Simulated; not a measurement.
# Al2BN: from a guess to a relaxed structure, part 3 of 3

Where does this trial cell of Al2BN go when cell and atoms are let free?

DFT PBE, scalar-relativistic, plane waves, PAW. Earlier steps stand in the parts before.

### 5 Spin check on a coarse mesh

File input.yaml:

```yaml
crystal:
  lattice:
    - [2.6078186913, 0.0, 0.0]
    - [0.0, 2.6078186913, 0.0]
    - [0.0, 0.0, 5.8406738618]
  atoms:
    - { symbol: Al, position: [0.5, 0.5, 0.2171213126] }
    - { symbol: Al, position: [0.5, 0.5, 0.7828786874] }
    - { symbol: B, position: [0.0, 0.0, 0.5] }
    - { symbol: "N", position: [0.0, 0.0, 0.0], spin: 1.0 }
basis:
  ecutwfc: 420
kpoints:
  mp_grid: { grid: [6, 6, 4] }
hamiltonian:
  xc: pbe
scf:
  occupations: { method: gaussian, width: 0.1 }
  lower_state_search: "off"
output:
  forces: true
  stress: true
  eigenvalues: true
  populations: true
magnetization:
  spin_polarized: true
```

Command:

```bash
$ dft run input.yaml --threads 1 --pin off --max-ram 2560MiB --backend cpu --events-out ev --progress --plain --runs-dir out
```

The log of the run (excerpt; [...] marks lines left out):

```text
[...]
SCF converged after 17 iterations
Magnetization: 0.0000 μB (7.0000 up, 7.0000 down)
Absolute magnetization: 0.0000 μB (∫|ρ↑−ρ↓|, with the PAW one-centre terms)
Spin contamination: 0.0000 ħ² per cell (⟨S²⟩ above its minimum at these occupations)
[...]
  P = ⅓ Tr σ = -0.2825 GPa (-2.825 kbar)
--- Band table (eV; the first three rows and the last of 60) ---
  k-point 0 ↑: bands = ["-6.8168", "-0.8498", "0.6388", "8.6332", "9.4144", "9.4144", "11.9274", "14.6786", "14.6786", "15.2505", "17.2191", "19.2039"]
[...]
--- Löwdin populations: 4 sites ---
  site symbol       q [e]    m [muB]
     0     Al      2.1922    -0.0000
     1     Al      2.1922    -0.0000
     2      B      3.5518     0.0000
     3      N      5.8907    -0.0000
  spilling = 0.012366 (of n_electrons = 14.000000)
```

It took 4 s on 1 thread of Arm Neoverse V1, shared host; peak memory 0.28 GiB.

By site:

| atom | Löwdin electrons |
| --- | --- |
| Al1 | 2.19 |
| Al2 | 2.19 |
| B3 | 3.55 |
| N4 | 5.89 |

The Löwdin counts miss 0.17 of the 14 electrons, which the atomic orbitals do not span, so they are no charges.

The same cell is solved with trial moments on N. The largest site moment that stays is 0.00 μB and the cell's total 0.00 μB. The workflow keeps spin only above 0.25 μB on a site, so the next run goes without spin.

### 6 Final relaxation

The end of the coarse run is made exact in the group found at a tolerance of 0.06 Å and reduced to its primitive cell.

File input.yaml:

```yaml
crystal:
  lattice:
    - [2.6078186913, 0.0, 0.0]
    - [0.0, 2.6078186913, 0.0]
    - [0.0, 0.0, 5.8406738618]
  atoms:
    - { symbol: Al, position: [0.5, 0.5, 0.2171213126] }
    - { symbol: Al, position: [0.5, 0.5, 0.7828786874] }
    - { symbol: B, position: [0.0, 0.0, 0.5] }
    - { symbol: "N", position: [0.0, 0.0, 0.0] }
basis:
  ecutwfc: 420
kpoints:
  mp_grid: { grid: [18, 18, 8] }
hamiltonian:
  xc: pbe
scf:
  occupations: { method: gaussian, width: 0.1 }
output:
  forces: true
  stress: true
  eigenvalues: true
relax:
  adjacent_minimum: "off"
  f_tol: 0.01
  max_steps: 80
  cell: { stress_tol: 0.05 }
```

Command:

```bash
$ dft run input.yaml --threads 1 --pin off --max-ram 2560MiB --backend cpu --events-out ev --progress --plain --runs-dir out
```

The log of the run:

```text
Warning: RAYON_NUM_THREADS=1 ignored (pool sized by the plan → 1); use --threads N
Engine: dft, aarch64-unknown-linux-gnu
Pseudopotentials: kind: paw
Pseudopotential: Al, paw, valence charge 3, recommended cutoff 420 eV (normal), Al.paw
Pseudopotential: B, paw, valence charge 3, recommended cutoff 420 eV (normal), B.paw
Pseudopotential: N, paw, valence charge 5, recommended cutoff 420 eV (normal), N.paw
Functional definition: PBE
  parameter kappa = 0.804
  parameter beta = 0.06672455060314922
  exchange = pbe_x(kappa = kappa, mu = beta*pi^2/3)
  correlation = pbe_c(beta = beta)
Crystal: 4 atoms, lattice volume = 39.721 Å³
Basis set: ecut = 420 eV, 791 PW (Γ), exchange–correlation on 36×36×80 points (8 copies of the dense FFT grid, shifted against one another)
Bands: 11, of which v1, the nominal top of the filled ones, is band 7 counted from 1 (6 counted from 0)
Symmetry: 16 space group operations
Space group: P4/mmm (ITA 123), of the structure as read, at distance tolerance 3.4e-5 Å
k-points: 275 of 2592
Non-local potential: Al, projectors of the file, l = 0: 2, l = 1: 2, l = 2: 1
Non-local potential: B, projectors of the file, l = 0: 2, l = 1: 2, l = 2: 1
Non-local potential: N, projectors of the file, l = 0: 2, l = 1: 2, l = 2: 1
PAW form: soft (Blöchl's): semilocal exchange-correlation on the pseudo side does not see the compensation charge
PAW one-centre angular grid: Al, 110 points (default); XC on 64 Gauss nodes
PAW one-centre angular grid: B, 110 points (default); XC on 64 Gauss nodes
PAW one-centre angular grid: N, 110 points (default); XC on 64 Gauss nodes
Initial density: superposition of atomic densities (neutral atoms: chi_scale 0, normalization atom), corrected by the library's trained network
Initial wavefunctions: pseudopotential atomic-orbital guess
Functional: x = pbe(κ = 0.804, μ = 0.2195149727645171), c = pbe(β = 0.06672455060314922)
SCF iter   1: F=—  HF=-1612.658236 eV  |F-HF|=—  |Δ(HF+E_count)|=         —  Δρ=7.72e-3  dr2=2.94e-2  ethr=1.77e-3  ⟨swp⟩=5.3  Hψ=20026  notcnv=0
preconditioner: auto → none  [metal: Δε(μ)=0.026 eV  Ē_g=10.069 eV  σ=0.100 eV  W_gap=0.14  n_scr=4 (ndim 8)  ℏωp=22.0 eV  f_vac=0.000  D(μ)=0.89/eV (n_scr^D=2)  sad-step TF]
SCF iter   2: F=—  HF=-1612.654616 eV  |F-HF|=—  |Δ(HF+E_count)|=   3.62e-3  Δρ=4.56e-3  dr2=1.25e-2  ethr=2.10e-4  ⟨swp⟩=1.0  Hψ=5225  notcnv=0
SCF iter   3: F=—  HF=-1612.652054 eV  |F-HF|=—  |Δ(HF+E_count)|=   2.56e-3  Δρ=5.47e-4  dr2=3.33e-4  ethr=8.94e-5  ⟨swp⟩=2.3  Hψ=3950  notcnv=0
SCF iter   4: F=—  HF=-1612.651986 eV  |F-HF|=—  |Δ(HF+E_count)|=   6.77e-5  Δρ=1.65e-4  dr2=3.75e-6  ethr=2.38e-6  ⟨swp⟩=2.4  Hψ=4038  notcnv=0
SCF iter   5: F=—  HF=-1612.652066 eV  |F-HF|=—  |Δ(HF+E_count)|=   7.97e-5  Δρ=2.30e-5  dr2=1.23e-7  ethr=2.68e-8  ⟨swp⟩=2.3  Hψ=4800  notcnv=0
SCF iter   6: F=-1612.652066 eV  HF=-1612.652066 eV  |F-HF|=5.98e-10  |Δ(HF+E_count)|=   2.20e-8  Δρ=3.57e-6  dr2=2.47e-9  ethr=7.14e-10  ⟨swp⟩=5.4  Hψ=13711  notcnv=0
the search or the solves at the SCF's close seem to have found levels that the self-consistency loop had missed (the run counts 2). By its estimate they hold under 1e-12 electrons; where the run keeps them, the occupations were computed again with them
SCF 1 converged in 6 iterations: F = -1612.652066 eV  dr2 = 2.47e-9
relax step   1: F+E_penalty+E_count = -1612.65206606 eV  Δ(F+E_penalty+E_count) = +0.000e0 eV  max|allowed force component| = 2.618e-1 eV/Å  Δτ_max = 0.0000 Å  P = -1.459 GPa  Ω = 39.721 Å³  (6 SCF iters, dr2 threshold 1.00e-7 eV, accepted)
Crystal: 4 atoms, lattice volume = 39.150 Å³
Basis set: ecut = 420 eV, 783 PW (Γ), exchange–correlation on 36×36×80 points (8 copies of the dense FFT grid, shifted against one another)
Initial density: handed on by an earlier stage of this run
Initial wavefunctions: those handed on with the density
iter 1 solved again at ethr=1.60e-4 eV; its pass at ethr=3.10e-3 eV (dr2=2.24e-2 eV) is discarded
SCF iter   1: F=—  HF=-1612.670977 eV  |F-HF|=—  |Δ(HF+E_count)|=         —  Δρ=4.57e-3  dr2=2.19e-2  ethr=1.60e-4  ⟨swp⟩=1.0  Hψ=22551  notcnv=0
preconditioner: auto → none  [metal: Δε(μ)=0.020 eV  Ē_g=10.059 eV  σ=0.100 eV  W_gap=0.11  n_scr=4 (ndim 8)  ℏωp=22.2 eV  f_vac=0.000  D(μ)=0.74/eV (n_scr^D=2)]
SCF iter   2: F=—  HF=-1612.666278 eV  |F-HF|=—  |Δ(HF+E_count)|=   4.70e-3  Δρ=1.09e-3  dr2=5.38e-4  ethr=1.56e-4  ⟨swp⟩=1.9  Hψ=3587  notcnv=0
SCF iter   3: F=—  HF=-1612.666166 eV  |F-HF|=—  |Δ(HF+E_count)|=   1.12e-4  Δρ=3.04e-4  dr2=1.83e-5  ethr=3.84e-6  ⟨swp⟩=2.3  Hψ=4240  notcnv=0
SCF iter   4: F=—  HF=-1612.666295 eV  |F-HF|=—  |Δ(HF+E_count)|=   1.29e-4  Δρ=6.80e-5  dr2=7.67e-7  ethr=1.31e-7  ⟨swp⟩=2.4  Hψ=4540  notcnv=0
iter 5 did not close the SCF: its close was put off for the readings that it lacked (scf_convergence_deferred on its scf_iter line)
SCF iter   5: F=-1612.666295 eV  HF=-1612.666295 eV  |F-HF|=2.79e-9  |Δ(HF+E_count)|=   1.85e-7  Δρ=7.40e-6  dr2=8.82e-9  ethr=5.48e-9  ⟨swp⟩=2.1  Hψ=4879  notcnv=0
SCF iter   6: F=-1612.666295 eV  HF=-1612.666295 eV  |F-HF|=5.34e-11  |Δ(HF+E_count)|=   3.76e-9  Δρ=8.37e-7  dr2=1.02e-10  ethr=6.30e-11  ⟨swp⟩=1.1  Hψ=9075  notcnv=0
the search or the solves at the SCF's close seem to have found levels that the self-consistency loop had missed (the run counts 1). By its estimate they hold under 1e-12 electrons; where the run keeps them, the occupations were computed again with them
SCF 2 converged in 6 iterations: F = -1612.666295 eV  dr2 = 1.02e-10
relax step   2: F+E_penalty+E_count = -1612.66629476 eV  Δ(F+E_penalty+E_count) = -1.423e-2 eV  max|allowed force component| = 1.002e-1 eV/Å  Δτ_max = 0.0236 Å  P = +0.832 GPa  Ω = 39.150 Å³  energy of the carried Pulay correction = +1.091e-3 eV  (6 SCF iters, dr2 threshold 4.00e-7 eV, accepted)
Crystal: 4 atoms, lattice volume = 39.277 Å³
iter 1 solved again at ethr=7.18e-6 eV; its pass at ethr=3.10e-3 eV (dr2=1.01e-3 eV) is discarded
SCF iter   1: F=—  HF=-1612.668512 eV  |F-HF|=—  |Δ(HF+E_count)|=         —  Δρ=9.81e-4  dr2=1.02e-3  ethr=7.18e-6  ⟨swp⟩=2.0  Hψ=21150  notcnv=0
preconditioner: auto → none  [metal: Δε(μ)=0.008 eV  Ē_g=10.071 eV  σ=0.100 eV  W_gap=0.04  n_scr=4 (ndim 8)  ℏωp=22.2 eV  f_vac=0.000  D(μ)=0.77/eV (n_scr^D=2)]
SCF iter   2: F=—  HF=-1612.668308 eV  |F-HF|=—  |Δ(HF+E_count)|=   2.05e-4  Δρ=2.98e-4  dr2=2.11e-5  ethr=7.18e-6  ⟨swp⟩=1.9  Hψ=3579  notcnv=0
SCF iter   3: F=—  HF=-1612.668431 eV  |F-HF|=—  |Δ(HF+E_count)|=   1.23e-4  Δρ=1.07e-4  dr2=1.52e-6  ethr=1.51e-7  ⟨swp⟩=2.5  Hψ=4583  notcnv=0
iter 4 did not close the SCF: its close was put off for the readings that it lacked (scf_convergence_deferred on its scf_iter line)
SCF iter   4: F=-1612.668431 eV  HF=-1612.668431 eV  |F-HF|=1.18e-8  |Δ(HF+E_count)|=   7.59e-8  Δρ=1.85e-5  dr2=6.65e-8  ethr=1.09e-8  ⟨swp⟩=2.0  Hψ=4634  notcnv=0
iter 5 did not close the SCF: its close was put off for the readings that it lacked (scf_convergence_deferred on its scf_iter line)
SCF iter   5: F=-1612.668431 eV  HF=-1612.668431 eV  |F-HF|=3.41e-10  |Δ(HF+E_count)|=   7.70e-9  Δρ=2.32e-6  dr2=8.28e-10  ethr=4.75e-10  ⟨swp⟩=2.3  Hψ=4601  notcnv=0
SCF iter   6: F=-1612.668431 eV  HF=-1612.668431 eV  |F-HF|=7.96e-12  |Δ(HF+E_count)|=  3.54e-10  Δρ=1.94e-7  dr2=1.47e-11  ethr=5.91e-12  ⟨swp⟩=1.0  Hψ=8994  notcnv=0
SCF 3 converged in 6 iterations: F = -1612.668431 eV  dr2 = 1.47e-11
relax step   3: F+E_penalty+E_count = -1612.66843099 eV  Δ(F+E_penalty+E_count) = -2.136e-3 eV  max|allowed force component| = 3.853e-2 eV/Å  Δτ_max = 0.0023 Å  P = +0.196 GPa  Ω = 39.277 Å³  energy of the carried Pulay correction = +8.475e-4 eV  (6 SCF iters, dr2 threshold 4.00e-7 eV, accepted)
[... 13 lines left out ...]
relax step   4: F+E_penalty+E_count = -1612.66847239 eV  Δ(F+E_penalty+E_count) = -4.140e-5 eV  max|allowed force component| = 1.289e-2 eV/Å  Δτ_max = 0.0011 Å  P = +0.122 GPa  Ω = 39.290 Å³  energy of the carried Pulay correction = +8.209e-4 eV  (6 SCF iters, dr2 threshold 2.31e-7 eV, accepted)
[... 13 lines left out ...]
relax step   5: F+E_penalty+E_count = -1612.66842696 eV  Δ(F+E_penalty+E_count) = +4.543e-5 eV  max|allowed force component| = 8.534e-4 eV/Å  Δτ_max = 0.0007 Å  P = -0.019 GPa  Ω = 39.325 Å³  energy of the carried Pulay correction = +7.551e-4 eV  (6 SCF iters, dr2 threshold 4.27e-8 eV, accepted)
[... 11 lines left out ...]
relax step   6: F+E_penalty+E_count = -1612.66782490 eV  Δ(F+E_penalty+E_count) = +6.021e-4 eV  max|allowed force component| = 1.024e-3 eV/Å  Δτ_max = 0.0000 Å  P = -0.044 GPa  Ω = 39.325 Å³  stress off target by 7.90e-2 GPa  SCF on the basis re-selected at this cell (its energy is not comparable with the rows above)  (6 SCF iters)
[... 14 lines left out ...]
relax step   7: F+E_penalty+E_count = -1612.66784817 eV  Δ(F+E_penalty+E_count) = -2.327e-5 eV  max|allowed force component| = 2.024e-4 eV/Å  Δτ_max = 0.0002 Å  P = +0.001 GPa  Ω = 39.314 Å³  energy of the carried Pulay correction = +2.096e-5 eV  (6 SCF iters, dr2 threshold 1.56e-8 eV, accepted)
iter 1 solved again at ethr=1.46e-8 eV; its pass at ethr=3.10e-3 eV (dr2=2.05e-6 eV) is discarded
SCF iter   1: F=—  HF=-1612.667703 eV  |F-HF|=—  |Δ(HF+E_count)|=         —  Δρ=3.87e-6  dr2=5.96e-9  ethr=1.46e-8  ⟨swp⟩=3.1  Hψ=29019  notcnv=0
preconditioner: auto → none  [metal: Δε(μ)=0.017 eV  Ē_g=10.054 eV  σ=0.100 eV  W_gap=0.09  n_scr=4 (ndim 8)  ℏωp=22.2 eV  f_vac=0.000  D(μ)=0.76/eV (n_scr^D=2)]
SCF iter   2: F=—  HF=-1612.667833 eV  |F-HF|=—  |Δ(HF+E_count)|=   1.30e-4  Δρ=2.38e-6  dr2=2.46e-9  ethr=4.25e-11  ⟨swp⟩=2.8  Hψ=5913  notcnv=0
SCF iter   3: F=—  HF=-1612.667833 eV  |F-HF|=—  |Δ(HF+E_count)|=  4.14e-10  Δρ=1.50e-6  dr2=8.72e-10  ethr=1.76e-11  ⟨swp⟩=1.0  Hψ=3025  notcnv=0
SCF iter   4: F=—  HF=-1612.667833 eV  |F-HF|=—  |Δ(HF+E_count)|=  1.35e-10  Δρ=4.75e-7  dr2=7.65e-11  ethr=6.23e-12  ⟨swp⟩=2.1  Hψ=4499  notcnv=0
iter 5 did not close the SCF: its close was put off for the readings that it lacked (scf_convergence_deferred on its scf_iter line)
SCF iter   5: F=-1612.667833 eV  HF=-1612.667833 eV  |F-HF|=2.50e-12  |Δ(HF+E_count)|=  1.59e-12  Δρ=1.21e-7  dr2=5.90e-12  ethr=1.00e-12  ⟨swp⟩=1.0  Hψ=3081  notcnv=0
SCF iter   6: F=-1612.667833 eV  HF=-1612.667833 eV  |F-HF|=9.09e-13  |Δ(HF+E_count)|=    0.00e0  Δρ=7.66e-8  dr2=2.20e-12  ethr=1.00e-12  ⟨swp⟩=2.1  Hψ=9105  notcnv=0
SCF 8 converged in 6 iterations: F = -1612.667833 eV  dr2 = 2.20e-12
relax step   8: F+E_penalty+E_count = -1612.66783334 eV  Δ(F+E_penalty+E_count) = +1.483e-5 eV  max|allowed force component| = 2.008e-4 eV/Å  Δτ_max = 0.0000 Å  P = +0.000 GPa  Ω = 39.314 Å³  stress off target by 1.67e-3 GPa  SCF on the basis re-selected at this cell (its energy is not comparable with the rows above)  (6 SCF iters)
basis re-selected at this cell: Δ(F+E_penalty+E_count) = +1.483e-5 eV, ΔP = -0.000 GPa vs the last step (what re-selecting the basis moved, of the pressure what is left beyond the Pulay correction that the steps carried, after the strain that the cell walked since its last selection, with what the two solves' SCF thresholds leave and, on support functions, any second-order correction that the steps lacked; it is no measure of the basis error at this ecutwfc). This SCF's stress stands 1.67e-3 GPa from its target on what of the cell is left free (relax.cell.stress_tol is 5.00e-2 GPa) and its largest allowed force component is 2.01e-4 eV/Å (relax.f_tol is 1.00e-2 eV/Å): within both
SCF converged after 6 iterations
Free energy (F): -1612.667833 eV
Harris-Foulkes:  -1612.667833 eV  (|F-HF|=9.09e-13)
Internal energy: -1612.664026 eV  (E = F + TS)
E sigma→0 (E₀):  -1612.665929 eV
Entropy (-TS):   -0.003808 eV (-0.952 meV/atom)
Fermi energy:    10.800383 eV
--- Per-component energies (eV) ---
  E_band       = 61.016072
  E_kinetic    = 225.585456
  E_local      = -228.298256  (includes V_loc(G=0)·N_el)
  E_nonlocal   = 77.706474
  E_hartree    = 94.332020
  E_xc         = -173.134085
  E_vxc        = -174.544361  (∫ρ·V_xc dr)
  E_paw        = -1139.599194  (= ΣΔE_a)
  E_vpaw       = -28.097357  (= ΣTr[D̂ρ^β])
  E_aug_tail   = 0.000088  (compensation charges beyond the density's cutoff)
  E_ewald      = -469.256529
  E_smearing   = -0.003808  (= −TS)
  E_closure    = -0.000000  (closes the sum)
  Σ components = -1612.667833   (vs F -1612.667833, Δ=0.00e0)
--- Forces (eV/Å), atoms counted from 1 ---
  atom   1  Al     0.00000000     0.00000000    -0.00020082
  atom   2  Al     0.00000000     0.00000000     0.00020082
  atom   3  B     -0.00000000    -0.00000000     0.00000000
  atom   4  N     -0.00000000    -0.00000000     0.00000000
  max |Σ_I F_I| component: 3.45e-31 eV/Å
--- Stress (GPa, compression-positive) ---
        0.001411       0.000000       0.000000
        0.000000       0.001411       0.000000
        0.000000       0.000000      -0.001672
  P = ⅓ Tr σ = 0.0004 GPa (0.004 kbar)
--- Band table (eV; the first three rows and the last of 275) ---
  k-point 0: bands = ["-6.6883", "-0.8000", "0.7849", "8.9811", "9.4806", "9.4806", "12.2693", "14.6171", "14.6171", "15.5112", "17.2358"]
  k-point 1: bands = ["-6.6769", "-1.0779", "1.2197", "8.3873", "9.4831", "9.4831", "12.7000", "14.5972", "14.5972", "15.6580", "17.2953"]
  k-point 2: bands = ["-6.6486", "-1.5148", "2.1304", "7.1748", "9.4895", "9.4895", "13.3503", "14.5500", "14.5500", "16.1033", "17.4689"]
  k-point 274: bands = ["-2.2629", "4.2629", "4.2629", "6.0986", "6.9089", "6.9089", "10.0250", "10.1818", "11.2691", "11.3021", "14.4217"]
--- Relaxed structure (6 steps of the walk, 6 accepted, 2 SCFs on fresh bases) ---
  F+E_penalty+E_count = -1612.66783334 eV   max|allowed force component| = 2.008e-4 eV/Å   (the final SCF, on the basis selected at the relaxed cell)
  cell:  # Å, volume = 39.3137 Å³
    - [2.615431940621309, -1.1845113318868093e-34, 0.0]
    - [-1.1845113318868093e-34, 2.615431940621309, 0.0]
    - [0.0, 0.0, 5.747215949562884]
  atoms:
    - { symbol: Al, position: [0.5, 0.5, 0.22110391467061577] }
    - { symbol: Al, position: [0.5, 0.5, 0.7788960853293841] }
    - { symbol: B, position: [5.6254560745360165e-36, 4.7509861398725655e-36, 0.5] }
    - { symbol: N, position: [-1.3414549100816654e-35, -8.384093188010409e-37, 9.281481881539016e-21] }
```

It took 63 s on 1 thread of Arm Neoverse V1, shared host; peak memory 0.41 GiB.

Relaxation path:

| step | energy from step 1 (eV/cell) | largest force component (eV/Å) | pressure (GPa) | volume (Å³) |
| --- | --- | --- | --- | --- |
| 1 | 0.0000 | 0.2618 | -1.46 | 39.72 |
| 2 | -0.0142 | 0.1002 | 0.83 | 39.15 |
| 3 | -0.0164 | 0.0385 | 0.20 | 39.28 |
| 4 | -0.0164 | 0.0129 | 0.12 | 39.29 |
| 5 | -0.0164 | 0.0009 | -0.02 | 39.32 |
| 6 | -0.0158 | 0.0010 | -0.04 | 39.32 |
| 7 | -0.0158 | 0.0002 | 0.00 | 39.31 |
| 8 | -0.0158 | 0.0002 | 0.00 | 39.31 |

Step 1 is the start. Steps 6, 8 each repeat the geometry before them on a plane-wave basis chosen anew, so the energy can jump there without any move.

|  | before | after | change |
| --- | --- | --- | --- |
| a (Å) | 2.608 | 2.615 | +0.3 % |
| b (Å) | 2.608 | 2.615 | +0.3 % |
| c (Å) | 5.841 | 5.747 | -1.6 % |
| volume (Å³/atom) | 9.93 | 9.83 | -1.0 % |
| shortest distance (Å) | 2.238 | 2.244 | +0.3 % |
| space group (0.01 Å) | P4/mmm | P4/mmm | same |

Forces and stress were held to the start's 16 operations: a distortion of lower symmetry was not tested.

### 7 The same system, input altered

File input.yaml:

```yaml
crystal:
  lattice:
    - [2.6154319406, 0.0, 0.0]
    - [0.0, 2.6154319406, 0.0]
    - [0.0, 0.0, 5.7472159496]
  atoms:
    - { symbol: Al, position: [0.5, 0.5, 0.2211039147] }
    - { symbol: Al, position: [0.5, 0.5, 0.7788960853] }
    - { symbol: B, position: [0.0, 0.0, 0.5] }
    - { symbol: "N", position: [0.0, 0.0, 0.0] }
basis:
  ecutwfc: 420
kpoints:
  mp_grid: { grid: [18, 18, 8] }
hamiltonian:
  xc: pbe
scf:
  occupations: { method: gaussian, width: 0.1 }
  lower_state_search: standard
  convergence: { dr2_threshold: 0.0001 }
output:
  forces: true
  eigenvalues: true
  stress: true
```

Command:

```bash
$ dft run input.yaml --threads 1 --pin off --max-ram 2560MiB --backend cpu --events-out ev --progress --plain --runs-dir out
```

The log of the run (excerpt; [...] marks lines left out):

```text
Warning: scf.convergence.dr2_threshold = 1e-4 eV is looser than this run's default, which is 1e-7 eV or tighter. The error in the forces grows as the threshold's square root, so leave the key out unless less accurate forces are enough
Warning: output.stress: scf.convergence.dr2_threshold = 1e-4 eV is looser than the 4e-10 eV advised for a printed stress (1e-10 eV for each atom of the cell: 4). What an SCF threshold leaves in a stress goes as its square root, and in the free energy as the threshold itself, and one [...]
Warning: RAYON_NUM_THREADS=1 ignored (pool sized by the plan → 1); use --threads N
[...]
Pseudopotentials: kind: paw
[...]
Free energy (F): -1612.667833 eV
[...]
E sigma→0 (E₀):  -1612.665929 eV
Entropy (-TS):   -0.003808 eV (-0.952 meV/atom)
Fermi energy:    10.800378 eV
[...]
--- Forces (eV/Å), atoms counted from 1 ---
  atom   1  Al    -0.00000000     0.00000000    -0.00019513
  atom   2  Al     0.00000000     0.00000000     0.00019513
  atom   3  B      0.00000000     0.00000000     0.00000000
  atom   4  N     -0.00000000     0.00000000     0.00000000
[...]
--- Stress (GPa, compression-positive) ---
        0.001368       0.000000       0.000000
        0.000000       0.001368       0.000000
        0.000000       0.000000      -0.001774
  P = ⅓ Tr σ = 0.0003 GPa (0.003 kbar)
--- Band table (eV; the first three rows and the last of 275) ---
  k-point 0: bands = ["-6.6883", "-0.8000", "0.7849", "8.9811", "9.4806", "9.4806", "12.2693", "14.6171", "14.6171", "15.5112", "17.2358"]
[...]
```

Wall time 7 s (1 thread of Arm Neoverse V1, shared host); peak memory 0.37 GiB.

### 8 Checking the result

The run converged and reported no error, with warnings (force scf threshold loose, stress scf threshold loose). Its log warns: «scf.convergence.dr2_threshold = 1e-4 eV is looser than this run's default, which is 1e-7 eV or tighter. The error in the forces grows as the threshold's square root ...»

The threshold asked is loose, but the program put off the close and ended at dr2 = 2.1e-9, so little accuracy was lost here.

The way back: delete scf.convergence.dr2_threshold (the default then holds).

| run | ending | energy change | pressure (GPa) | gap (eV) | force (eV/Å) | cycles | time |
| --- | --- | --- | --- | --- | --- | --- | --- |
| step 6 | converged | 0 | 0.0 | 0.00 | 0.00 | - | 63 s |
| altered | converged | 0.0 meV/atom | 0.0 | 0.00 | 0.00 | 6 | 7 s |

The changed input (search for lower states and convergence setting) leaves the energy the same to the digits printed.

### 9 Summary of results

The summary covers parts 1 to 3. Changes of volume or cell count from the first structure of part 1.

```
                                                              quantity                                                                      value
                                symmetry at the end (tolerance 0.05 Å)                                               space group P4/mmm (No. 123)
                                                     conventional cell  a = 2.615 Å, b = 2.615 Å, c = 5.747 Å, α = 90.00°, β = 90.00°, γ = 90.00°
                                                                volume                                                               9.83 Å³/atom
energy over the elements (uncorrected; H, N, O, F and Cl as molecules)                                                              +0.57 eV/atom
                                                       gap on the mesh                                                               none (metal)
```

What this shows: The space group P4/mmm (No. 123) is kept, and the volume per atom shrinks by 17.7 % from the first guess. The formation energy is positive, so the separate elements lie lower. No finished test with a distortion of lower symmetry is shown, so the end may be a saddle point. Some metallic runs here have no spin polarisation while others do; where cell and settings agree, the difference is what magnetism gains. Other magnetic orders were not searched.
